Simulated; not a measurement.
# BiB2: a trial structure relaxed, part 3 of 4

Aim: relax a trial structure of BiB2 and see where it ends.

DFT PBE+D3(BJ), scalar-relativistic, plane waves, PAW. The steps go on from the part before.

**5. Another rough relaxation**

The last step of the unfinished run is taken as the new start.

Input file input.yaml:

```yaml
crystal:
  lattice:
    - [3.1826572046, 0.0, 0.0]
    - [-1.5913286023, 2.7562619907, 0.0]
    - [0.0, 0.0, 35.5538941419]
  atoms:
    - { symbol: B, position: [0.3333333333, 0.6666666667, 0.1679576498] }
    - { symbol: B, position: [0.6666666667, 0.3333333333, 0.1679576498] }
    - { symbol: B, position: [0.3333333333, 0.6666666667, 0.3664423212] }
    - { symbol: B, position: [0.6666666667, 0.3333333333, 0.3664423212] }
    - { symbol: Bi, position: [0.0, 1.0, 0.2243669827] }
    - { symbol: Bi, position: [0.0, 0.0, 0.3100329884] }
  periodic: [true, true, false]
basis:
  ecutwfc: 420
kpoints:
  mp_grid: { grid: [6, 6, 1] }
hamiltonian:
  xc: pbe
  dispersion: d3bj
scf:
  occupations: { method: gaussian, width: 0.1 }
  lower_state_search: "off"
output:
  forces: true
  stress: true
  eigenvalues: true
relax:
  adjacent_minimum: "off"
  f_tol: 0.04
  max_steps: 70
  cell: { stress_2d_tol: 0.16 }
```

The run is started by

```console
> dft run input.yaml --threads 1 --pin off --max-ram 2048MiB --backend cpu --events-out ev --progress --plain --runs-dir out
```

Standard output:

```text
Warning: crystal.periodic: the lattice vector that does not repeat stood 0.000° off the slab's normal, 35.554 Å along it as the deck builds it. The run solves the slab on a vector along the normal, 37.914 Å long, with every atom where it was (on the deck's vector they left 28.50 Å outside them, and the widest stretch free of ions among them is 3.05 Å). A fractional position that the run reports is one of the run's cell, which starts as this one, and not of the deck's: it goes into a deck with that cell's vectors. The slab on that cell runs as it stands in a deck that lists each atom with its symbol and moment, types crystal.periodic and leaves out crystal.checkpoint, crystal.saddle_side, crystal.structure_sha256, crystal.space_group, crystal.setting, crystal.reduce_to_primitive, crystal.supercell, crystal.defects and each atom's wyckoff. Where those keys changed the vectors of the plane, lay the indices of each lattice_plane and lattice_line anew on these rows. Along the normal they count this vector already. An outside_sphere can name other atoms there (type this run's as sites). In the order of the run's atom list the slab is: crystal.lattice: [[3.1826572046, 0.0, 0.0], [-1.5913286023, 2.7562619907, 0.0], [0.0, -0.0, 37.91380599149081]]; position: [0.3333333333, 0.6666666667, 0.1575032720970228]; position: [0.6666666667, 0.3333333332999999, 0.1575032720970228]; position: [0.3333333333, 0.6666666667, 0.34363343790863304]; position: [0.6666666667, 0.3333333332999999, 0.34363343790863304]; position: [0.0, 0.9999999999999999, 0.2104014551755541]; position: [0.0, 0.0, 0.2907352549238773];
Warning: RAYON_NUM_THREADS=1 ignored (pool sized by the plan → 1); use --threads N
crystal.periodic: the lattice vector that does not repeat stood 0.000° off the slab's normal, 35.554 Å along it as the deck builds it. The run solves the slab on a vector along the normal, 37.914 Å long, with every atom where it was (on the deck's vector they left 28.50 Å outside them, and the widest stretch free of ions among them is 3.05 Å). A fractional position that the run reports is one of the run's cell, which starts as this one, and not of the deck's: it goes into a deck with that cell's vectors. The slab on that cell runs as it stands in a deck that lists each atom with its symbol and moment, types crystal.periodic and leaves out crystal.checkpoint, crystal.saddle_side, crystal.structure_sha256, crystal.space_group, crystal.setting, crystal.reduce_to_primitive, crystal.supercell, crystal.defects and each atom's wyckoff. Where those keys changed the vectors of the plane, lay the indices of each lattice_plane and lattice_line anew on these rows. Along the normal they count this vector already. An outside_sphere can name other atoms there (type this run's as sites). In the order of the run's atom list the slab is: crystal.lattice: [[3.1826572046, 0.0, 0.0], [-1.5913286023, 2.7562619907, 0.0], [0.0, -0.0, 37.91380599149081]]; position: [0.3333333333, 0.6666666667, 0.1575032720970228]; position: [0.6666666667, 0.3333333332999999, 0.1575032720970228]; position: [0.3333333333, 0.6666666667, 0.34363343790863304]; position: [0.6666666667, 0.3333333332999999, 0.34363343790863304]; position: [0.0, 0.9999999999999999, 0.2104014551755541]; position: [0.0, 0.0, 0.2907352549238773];
Engine: dft, x86_64-unknown-linux-gnu
Pseudopotentials: kind: paw
Pseudopotential: B, paw, valence charge 3, recommended cutoff 420 eV (normal), B.paw
Pseudopotential: Bi, paw, valence charge 15, recommended cutoff 420 eV (normal), Bi.paw
Functional definition: PBE
  parameter kappa = 0.804
  parameter beta = 0.06672455060314922
  exchange = pbe_x(kappa = kappa, mu = beta*pi^2/3)
  correlation = pbe_c(beta = beta)
Crystal: 6 atoms, lattice volume = 332.589 Å³
Basis set: ecut = 420 eV, 6547 PW (Γ), exchange–correlation on 48×48×512 points (8 copies of the dense FFT grid, shifted against one another)
Bands: 27, of which v1, the nominal top of the filled ones, is band 21 counted from 1 (20 counted from 0)
Symmetry: 24 space group operations
Space group: P6/mmm (ITA 191), of the structure as read, at distance tolerance 6.9e-5 Å
k-points: 7 of 36
Non-local potential: B, projectors of the file, l = 0: 2, l = 1: 2, l = 2: 1
Non-local potential: Bi, projectors of the file, l = 0: 2, l = 1: 2, l = 2: 2, l = 3: 2
PAW form: soft (Blöchl's): semilocal exchange-correlation on the pseudo side does not see the compensation charge
PAW one-centre angular grid: B, 110 points (default); XC on 64 Gauss nodes
PAW one-centre angular grid: Bi, 590 points (default); XC on 64 Gauss nodes
Initial density: superposition of atomic densities (neutral atoms: chi_scale 0, normalization atom), corrected by the library's trained network
Initial wavefunctions: pseudopotential atomic-orbital guess
Functional: x = pbe(κ = 0.804, μ = 0.2195149727645171), c = pbe(β = 0.06672455060314922)
SCF iter   1: F=—  HF=-25412.657198 eV  |F-HF|=—  |Δ(HF+E_count)|=         —  Δρ=2.31e-3  dr2=1.90e-1  ethr=1.77e-3  ⟨swp⟩=13.4  Hψ=1522  notcnv=0  defer=1
preconditioner: auto → LDOS  [metal: Δε(μ)=0.089 eV  Ē_g=17.058 eV  σ=0.100 eV  W_gap=0.46  n_scr=22 (ndim 8)  ℏωp=13.2 eV  f_vac=0.712  D(μ)=5.16/eV (n_scr^D=20)  β→1.0]
SCF iter   2: F=—  HF=-25412.646082 eV  |F-HF|=—  |Δ(HF+E_count)|=   1.11e-2  Δρ=1.59e-3  dr2=3.98e-2  ethr=4.52e-4  ⟨swp⟩=3.0  Hψ=410  notcnv=0  defer=12
SCF iter   3: F=—  HF=-25412.645530 eV  |F-HF|=—  |Δ(HF+E_count)|=   5.52e-4  Δρ=1.20e-3  dr2=3.37e-2  ethr=9.49e-5  ⟨swp⟩=3.1  Hψ=443  notcnv=0  defer=12
SCF iter   4: F=—  HF=-25412.641884 eV  |F-HF|=—  |Δ(HF+E_count)|=   3.65e-3  Δρ=4.19e-4  dr2=1.96e-3  ethr=8.03e-5  ⟨swp⟩=3.1  Hψ=347  notcnv=0  defer=12
SCF iter   5: F=—  HF=-25412.641757 eV  |F-HF|=—  |Δ(HF+E_count)|=   1.27e-4  Δρ=1.85e-4  dr2=3.86e-4  ethr=4.66e-6  ⟨swp⟩=4.1  Hψ=477  notcnv=0  defer=12
SCF iter   6: F=—  HF=-25412.641774 eV  |F-HF|=—  |Δ(HF+E_count)|=   1.75e-5  Δρ=6.81e-5  dr2=3.97e-5  ethr=9.20e-7  ⟨swp⟩=3.3  Hψ=410  notcnv=0  defer=12
SCF iter   7: F=—  HF=-25412.641805 eV  |F-HF|=—  |Δ(HF+E_count)|=   3.05e-5  Δρ=1.69e-5  dr2=1.44e-6  ethr=9.46e-8  ⟨swp⟩=3.7  Hψ=394  notcnv=0  defer=14
SCF iter   8: F=—  HF=-25412.641806 eV  |F-HF|=—  |Δ(HF+E_count)|=   8.16e-7  Δρ=5.01e-6  dr2=1.56e-7  ethr=3.44e-9  ⟨swp⟩=3.3  Hψ=421  notcnv=0  defer=14
SCF iter   9: F=-25412.641806 eV  HF=-25412.641806 eV  |F-HF|=2.91e-8  |Δ(HF+E_count)|=   3.77e-7  Δρ=1.54e-6  dr2=2.13e-8  ethr=2.38e-10  ⟨swp⟩=19.3  Hψ=1422  notcnv=0
SCF 1 converged in 9 iterations: F = -25412.641806 eV  dr2 = 2.13e-8
relax step   1: F+E_penalty+E_count = -25412.64180602 eV  Δ(F+E_penalty+E_count) = +0.000e0 eV  max|allowed force component| = 3.918e-1 eV/Å  Δτ_max = 0.0000 Å  P = +1.000 N/m  Ω = 332.589 Å³  fix = [c, alpha, beta]  reactions: c +0.000 N/m  (9 SCF iters, dr2 threshold 1.00e-7 eV, accepted)
Crystal: 6 atoms, lattice volume = 333.455 Å³
Basis set: ecut = 420 eV, 6571 PW (Γ), exchange–correlation on 48×48×512 points (8 copies of the dense FFT grid, shifted against one another)
Initial density: handed on by an earlier stage of this run
Initial wavefunctions: those handed on with the density
SCF iter   1: F=—  HF=-25413.128942 eV  |F-HF|=—  |Δ(HF+E_count)|=         —  Δρ=1.46e-2  dr2=1.64e0  ethr=3.10e-3  ⟨swp⟩=14.0  Hψ=1221  notcnv=0
preconditioner: auto → LDOS  [insulator: Δε(μ)=0.151 eV  Ē_g=16.881 eV  σ=0.100 eV  W_gap=0.66  n_scr=22 (ndim 8)  ℏωp=13.2 eV  f_vac=0.698  D(μ)=3.74/eV (n_scr^D=16)  ε∞_Penn≈1.6  β→1.0]
SCF iter   2: F=—  HF=-25412.971260 eV  |F-HF|=—  |Δ(HF+E_count)|=   1.58e-1  Δρ=7.31e-3  dr2=4.45e-1  ethr=3.10e-3  ⟨swp⟩=4.0  Hψ=470  notcnv=0  defer=10
SCF iter   3: F=—  HF=-25412.875153 eV  |F-HF|=—  |Δ(HF+E_count)|=   9.61e-2  Δρ=2.02e-3  dr2=7.19e-2  ethr=1.06e-3  ⟨swp⟩=4.1  Hψ=444  notcnv=0  defer=10
SCF iter   4: F=—  HF=-25412.870196 eV  |F-HF|=—  |Δ(HF+E_count)|=   4.96e-3  Δρ=7.31e-4  dr2=1.75e-2  ethr=1.71e-4  ⟨swp⟩=2.6  Hψ=348  notcnv=0  defer=10
SCF iter   5: F=—  HF=-25412.868821 eV  |F-HF|=—  |Δ(HF+E_count)|=   1.38e-3  Δρ=2.45e-4  dr2=6.42e-4  ethr=4.17e-5  ⟨swp⟩=2.9  Hψ=266  notcnv=0  defer=10
SCF iter   6: F=—  HF=-25412.868979 eV  |F-HF|=—  |Δ(HF+E_count)|=   1.58e-4  Δρ=8.95e-5  dr2=3.35e-5  ethr=1.53e-6  ⟨swp⟩=3.7  Hψ=412  notcnv=0  defer=10
SCF iter   7: F=—  HF=-25412.869008 eV  |F-HF|=—  |Δ(HF+E_count)|=   2.88e-5  Δρ=5.04e-5  dr2=1.44e-5  ethr=7.97e-8  ⟨swp⟩=3.7  Hψ=463  notcnv=0  defer=10
iter 8 did not close the SCF: its close was put off until two iterations running show no level that it waits for move by more than its bar (scf_convergence_deferred on its scf_iter line)
SCF iter   8: F=-25412.869005 eV  HF=-25412.869005 eV  |F-HF|=1.72e-7  |Δ(HF+E_count)|=   2.99e-6  Δρ=9.15e-6  dr2=4.15e-7  ethr=1.43e-9  ⟨swp⟩=19.0  Hψ=1766  notcnv=0
iter 9 did not close the SCF: its close was put off until two iterations running show no level that it waits for move by more than its bar (scf_convergence_deferred on its scf_iter line)
SCF iter   9: F=-25412.869005 eV  HF=-25412.869005 eV  |F-HF|=1.80e-8  |Δ(HF+E_count)|=   3.31e-9  Δρ=2.75e-6  dr2=3.27e-8  ethr=9.88e-10  ⟨swp⟩=6.9  Hψ=1045  notcnv=0
SCF iter  10: F=-25412.869005 eV  HF=-25412.869005 eV  |F-HF|=7.41e-9  |Δ(HF+E_count)|=   2.53e-8  Δρ=5.40e-7  dr2=1.42e-9  ethr=7.79e-11  ⟨swp⟩=5.3  Hψ=826  notcnv=0
the search or the solves at the SCF's close seem to have found levels that the self-consistency loop had missed (the run counts 1). By its estimate they hold under 1e-12 electrons; where the run keeps them, the occupations were computed again with them
SCF 2 converged in 10 iterations: F = -25412.869005 eV  dr2 = 1.42e-9
relax step   2: F+E_penalty+E_count = -25412.86900478 eV  Δ(F+E_penalty+E_count) = -2.272e-1 eV  max|allowed force component| = 1.518e-1 eV/Å  Δτ_max = 0.1980 Å  P = -1.329 N/m  Ω = 333.455 Å³  energy of the carried Pulay correction = -1.835e-4 eV  fix = [c, alpha, beta]  reactions: c -0.000 N/m  (10 SCF iters, dr2 threshold 6.00e-7 eV, accepted)
Crystal: 6 atoms, lattice volume = 333.221 Å³
iter 1 solved again at ethr=3.84e-4 eV; its pass at ethr=3.10e-3 eV (dr2=1.61e-1 eV) is discarded
SCF iter   1: F=—  HF=-25412.909862 eV  |F-HF|=—  |Δ(HF+E_count)|=         —  Δρ=4.71e-3  dr2=1.57e-1  ethr=3.84e-4  ⟨swp⟩=2.1  Hψ=1315  notcnv=0
preconditioner: auto → LDOS  [insulator: Δε(μ)=0.121 eV  Ē_g=16.829 eV  σ=0.100 eV  W_gap=0.58  n_scr=22 (ndim 8)  ℏωp=13.2 eV  f_vac=0.697  D(μ)=4.23/eV (n_scr^D=18)  ε∞_Penn≈1.6  β→1.0]
SCF iter   2: F=—  HF=-25412.891374 eV  |F-HF|=—  |Δ(HF+E_count)|=   1.85e-2  Δρ=2.22e-3  dr2=3.64e-2  ethr=3.74e-4  ⟨swp⟩=3.6  Hψ=370  notcnv=0
SCF iter   3: F=—  HF=-25412.885734 eV  |F-HF|=—  |Δ(HF+E_count)|=   5.64e-3  Δρ=5.93e-4  dr2=8.13e-3  ethr=8.66e-5  ⟨swp⟩=3.1  Hψ=393  notcnv=0  defer=2
SCF iter   4: F=—  HF=-25412.885556 eV  |F-HF|=—  |Δ(HF+E_count)|=   1.78e-4  Δρ=2.38e-4  dr2=1.48e-3  ethr=1.94e-5  ⟨swp⟩=2.0  Hψ=259  notcnv=0  defer=2
SCF iter   5: F=—  HF=-25412.885501 eV  |F-HF|=—  |Δ(HF+E_count)|=   5.57e-5  Δρ=7.63e-5  dr2=5.00e-5  ethr=3.53e-6  ⟨swp⟩=2.0  Hψ=274  notcnv=0  defer=2
SCF iter   6: F=—  HF=-25412.885502 eV  |F-HF|=—  |Δ(HF+E_count)|=   1.45e-6  Δρ=2.47e-5  dr2=1.75e-6  ethr=1.19e-7  ⟨swp⟩=3.4  Hψ=368  notcnv=0  defer=2
SCF iter   7: F=-25412.885508 eV  HF=-25412.885508 eV  |F-HF|=8.63e-8  |Δ(HF+E_count)|=   5.45e-6  Δρ=6.54e-6  dr2=4.54e-7  ethr=1.43e-9  ⟨swp⟩=17.0  Hψ=1589  notcnv=0
the search or the solves at the SCF's close seem to have found levels that the self-consistency loop had missed (the run counts 1). By its estimate they hold under 1e-12 electrons; where the run keeps them, the occupations were computed again with them
SCF 3 converged in 7 iterations: F = -25412.885508 eV  dr2 = 4.54e-7
relax step   3: F+E_penalty+E_count = -25412.88550760 eV  Δ(F+E_penalty+E_count) = -1.650e-2 eV  max|allowed force component| = 3.070e-2 eV/Å  Δτ_max = 0.0624 Å  P = -1.460 N/m  Ω = 333.221 Å³  energy of the carried Pulay correction = -1.341e-4 eV  fix = [c, alpha, beta]  reactions: c -0.000 N/m  (7 SCF iters, dr2 threshold 6.00e-7 eV, accepted)
[... 11 lines left out ...]
relax step   4: F+E_penalty+E_count = -25412.88642568 eV  Δ(F+E_penalty+E_count) = -9.181e-4 eV  max|allowed force component| = 1.801e-2 eV/Å  Δτ_max = 0.0061 Å  P = -1.278 N/m  Ω = 332.924 Å³  energy of the carried Pulay correction = -7.105e-5 eV  fix = [c, alpha, beta]  reactions: c -0.000 N/m  (6 SCF iters, dr2 threshold 6.00e-7 eV, accepted)
[... 11 lines left out ...]
relax step   5: F+E_penalty+E_count = -25412.88836566 eV  Δ(F+E_penalty+E_count) = -1.940e-3 eV  max|allowed force component| = 4.005e-3 eV/Å  Δτ_max = 0.0049 Å  P = -0.587 N/m  Ω = 331.806 Å³  energy of the carried Pulay correction = +1.664e-4 eV  fix = [c, alpha, beta]  reactions: c -0.000 N/m  (6 SCF iters, dr2 threshold 6.00e-7 eV, accepted)
[... 11 lines left out ...]
relax step   6: F+E_penalty+E_count = -25412.88906376 eV  Δ(F+E_penalty+E_count) = -6.981e-4 eV  max|allowed force component| = 1.140e-3 eV/Å  Δτ_max = 0.0028 Å  P = -0.005 N/m  Ω = 330.864 Å³  energy of the carried Pulay correction = +3.669e-4 eV  fix = [c, alpha, beta]  reactions: c -0.000 N/m  (6 SCF iters, dr2 threshold 2.96e-7 eV, accepted)
Initial wavefunctions: pseudopotential atomic-orbital guess (no wavefunctions were taken with the density)
iter 1 solved again at ethr=1.07e-6 eV; its pass at ethr=3.10e-3 eV (dr2=4.49e-4 eV) is discarded
SCF iter   1: F=—  HF=-25412.888675 eV  |F-HF|=—  |Δ(HF+E_count)|=         —  Δρ=6.18e-6  dr2=3.52e-8  ethr=1.07e-6  ⟨swp⟩=6.4  Hψ=2427  notcnv=0
eigensolver tolerance schedule: the retry pair's looser diagonalisation over-reported the residual by 12761.20 of it (diagonalisation noise at an unbounded share of the residual, at the tolerance the schedule requests for it); recorded, not acted on — ethr = c·dr2/N_el stays at c = 1.0e-1
preconditioner: auto → LDOS  [metal: Δε(μ)=0.099 eV  Ē_g=16.862 eV  σ=0.100 eV  W_gap=0.50  n_scr=22 (ndim 8)  ℏωp=13.2 eV  f_vac=0.699  D(μ)=4.62/eV (n_scr^D=18)  β→1.0]
SCF iter   2: F=—  HF=-25412.888712 eV  |F-HF|=—  |Δ(HF+E_count)|=   3.71e-5  Δρ=1.40e-6  dr2=1.40e-8  ethr=8.38e-11  ⟨swp⟩=6.9  Hψ=909  notcnv=0
SCF iter   3: F=—  HF=-25412.888712 eV  |F-HF|=—  |Δ(HF+E_count)|=   2.59e-8  Δρ=7.02e-7  dr2=1.79e-9  ethr=3.34e-11  ⟨swp⟩=3.0  Hψ=396  notcnv=0
SCF iter   4: F=—  HF=-25412.888712 eV  |F-HF|=—  |Δ(HF+E_count)|=   1.20e-8  Δρ=1.79e-7  dr2=2.27e-10  ethr=4.25e-12  ⟨swp⟩=3.1  Hψ=459  notcnv=0
SCF iter   5: F=-25412.888712 eV  HF=-25412.888712 eV  |F-HF|=5.17e-10  |Δ(HF+E_count)|=   3.20e-9  Δρ=7.45e-8  dr2=4.28e-11  ethr=1.00e-12  ⟨swp⟩=13.9  Hψ=1234  notcnv=0
SCF 7 converged in 5 iterations: F = -25412.888712 eV  dr2 = 4.28e-11
relax step   7: F+E_penalty+E_count = -25412.88871174 eV  Δ(F+E_penalty+E_count) = +3.520e-4 eV  max|allowed force component| = 1.182e-3 eV/Å  Δτ_max = 0.0000 Å  P = -0.008 N/m  Ω = 330.864 Å³  fix = [c, alpha, beta]  reactions: c -0.000 N/m  stress off target by 8.33e-3 N/m on what of the cell is left free  SCF on the basis re-selected at this cell (its energy is not comparable with the rows above)  (5 SCF iters)
basis re-selected at this cell: Δ(F+E_penalty+E_count) = +3.520e-4 eV, ΔP = -0.003 N/m vs the last step (what re-selecting the basis moved, of the pressure what is left beyond the Pulay correction that the steps carried, after the strain that the cell walked since its last selection, with what the two solves' SCF thresholds leave and, on support functions, any second-order correction that the steps lacked; it is no measure of the basis error at this ecutwfc). This SCF's stress stands 8.33e-3 N/m from its target on what of the cell is left free (relax.cell.stress_2d_tol is 1.60e-1 N/m) and its largest allowed force component is 1.18e-3 eV/Å (relax.f_tol is 4.00e-2 eV/Å): within both
SCF converged after 5 iterations
Free energy (F): -25412.888712 eV
Harris-Foulkes:  -25412.888712 eV  (|F-HF|=5.17e-10)
Internal energy: -25412.865598 eV  (E = F + TS)
E sigma→0 (E₀):  -25412.877155 eV
Entropy (-TS):   -0.023114 eV (-3.852 meV/atom)
Fermi energy:    -5.159475 eV
--- Per-component energies (eV) ---
  E_band       = -809.000664
  E_kinetic    = 785.240228
  E_local      = -122797.278160  (includes V_loc(G=0)·N_el)
  E_nonlocal   = 1171.295498
  E_hartree    = 60525.468849
  E_xc         = -427.967680
  E_vxc        = -436.927266  (∫ρ·V_xc dr)
  E_paw        = -21640.277134  (= ΣΔE_a)
  E_vpaw       = -582.268235  (= ΣTr[D̂ρ^β])
  E_aug_tail   = -0.000893  (compensation charges beyond the density's cutoff)
  E_ewald      = 56972.158979
  E_disp       = -1.505284  (pairwise vdW)
  E_smearing   = -0.023114  (= −TS)
  E_closure    = -0.000000  (closes the sum)
  Σ components = -25412.888712   (vs F -25412.888712, Δ=0.00e0)
--- Forces (eV/Å), atoms counted from 1 ---
  atom   1  B      0.00000000    -0.00000000     0.00028104
  atom   2  B      0.00000000     0.00000000     0.00028104
  atom   3  B      0.00000000    -0.00000000    -0.00028104
  atom   4  B      0.00000000     0.00000000    -0.00028104
  atom   5  Bi     0.00000000     0.00000000     0.00118167
  atom   6  Bi     0.00000000    -0.00000000    -0.00118167
  max |Σ_I F_I| component: 2.22e-16 eV/Å
--- 2D stress c σ (N/m, compression-positive) ---
       -0.008330       0.000000       0.000000
        0.000000      -0.008330       0.000000
        0.000000       0.000000       0.000000
  P = ½ c Tr σ = -0.0083 N/m
--- Band table (eV; the first three rows and the last of 7) ---
  k-point 0: bands = ["-28.7986", "-28.7863", "-28.7863", "-28.7830", "-28.7830", "-28.7167", "-28.5079", "-28.5079", "-28.4836", "-28.4836", "-20.2774", "-19.8216", "-15.2406", "-14.5674", "-9.9264", "-8.3534", "-4.5391", "-4.5391", "-4.5389", "-4.5389", "-4.1020", "-1.3111 (-1.3112°)", "-0.1960 (-0.2156°)", "0.0053", "0.0053", "0.1329", "0.3553"]
  k-point 1: bands = ["-28.8222", "-28.8104", "-28.7226", "-28.6989", "-28.6961", "-28.6446", "-28.5602", "-28.5320", "-28.5195", "-28.4944", "-19.7079", "-19.2555", "-14.7763", "-14.1372", "-9.3868", "-7.8239", "-6.5446", "-6.5027", "-5.4018", "-5.3924", "-4.0590", "-2.6527", "-2.5070", "-0.7583 (-0.7583°)", "-0.2994 (-0.2994°)", "0.2842", "0.3804"]
  k-point 2: bands = ["-28.8901", "-28.8774", "-28.6617", "-28.6263", "-28.5808", "-28.5425", "-28.5196", "-28.5192", "-28.5146", "-28.4940", "-18.0251", "-17.5751", "-13.5175", "-12.9782", "-10.2332", "-10.0305", "-8.1328", "-7.1775", "-6.9583", "-6.5526", "-6.5308", "-5.6581", "-3.0684", "-1.7874", "-1.2264", "-1.1596", "-1.0609"]
  k-point 6: bands = ["-28.6493", "-28.6493", "-28.6321", "-28.6321", "-28.6292", "-28.6292", "-28.6089", "-28.6089", "-28.5523", "-28.4521", "-15.4284", "-14.8443", "-12.0363", "-12.0363", "-11.9592", "-11.9592", "-9.6498", "-8.9674", "-8.3657", "-8.3657", "-7.7659", "-7.7659", "-4.1652", "-3.1547", "-3.1547", "-2.3096", "-2.3096"]
  ° read free of the cell's end (the report's vacuum.weakly_bound_levels)
--- Relaxed structure (6 steps of the walk, 6 accepted, 1 SCFs on fresh bases) ---
  F+E_penalty+E_count = -25412.88871174 eV   max|allowed force component| = 1.182e-3 eV/Å   (the final SCF, on the basis selected at the relaxed cell)
  cell:  # Å, volume = 330.8645 Å³
    - [3.174395745890054, 0.0, 0.0]
    - [-1.587197872945027, 2.7491073576060376, 0.0]
    - [0.0, 0.0, 37.91380599149081]
  atoms:
    - { symbol: B, position: [0.3333333333333333, 0.6666666666666666, 0.15042094492673125] }
    - { symbol: B, position: [0.6666666666666665, 0.33333333333333326, 0.15042094492673125] }
    - { symbol: B, position: [0.3333333333333333, 0.6666666666666666, 0.3507157651101831] }
    - { symbol: B, position: [0.6666666666666665, 0.33333333333333326, 0.3507157651101831] }
    - { symbol: Bi, position: [-5.551115123125783e-17, 0.9999999999999998, 0.20586134144746918] }
    - { symbol: Bi, position: [2.5488838352198857e-34, 4.425398004820245e-34, 0.2952753685894452] }
```

Run time: 16 s. Hardware: 1 thread of AMD EPYC 9R45 (Zen 5), shared host; peak memory 0.59 GiB.

Step by step:

```
step  energy from step 1 (eV/cell)  largest force component (eV/Å)  area (Å²)
   1                        0.0000                          0.3918      8.772
   2                       -0.2272                          0.1518      8.795
   3                       -0.2437                          0.0307      8.789
   4                       -0.2446                          0.0180      8.781
   5                       -0.2466                          0.0040      8.752
   6                       -0.2473                          0.0011      8.727
   7                       -0.2469                          0.0012      8.727
```

Step 1 is the start. The plane-wave basis is chosen anew at step 7, where the geometry repeats and the energy can jump. The program itself set the box along c to 37.9 Å, to cut off the images.

```
                                                 before            after
                                 a (Å)            3.183            3.174
                                 b (Å)            3.183            3.174
                                 γ (°)            120.0            120.0
                        area (Å²/atom)             1.46             1.45
thickness between outermost nuclei (Å)             7.06             7.59
                 shortest distance (Å)            1.838            1.833
                           layer group  p6/mmm (No. 80)  p6/mmm (No. 80)
```

(Part 3 of 4 ends here.)
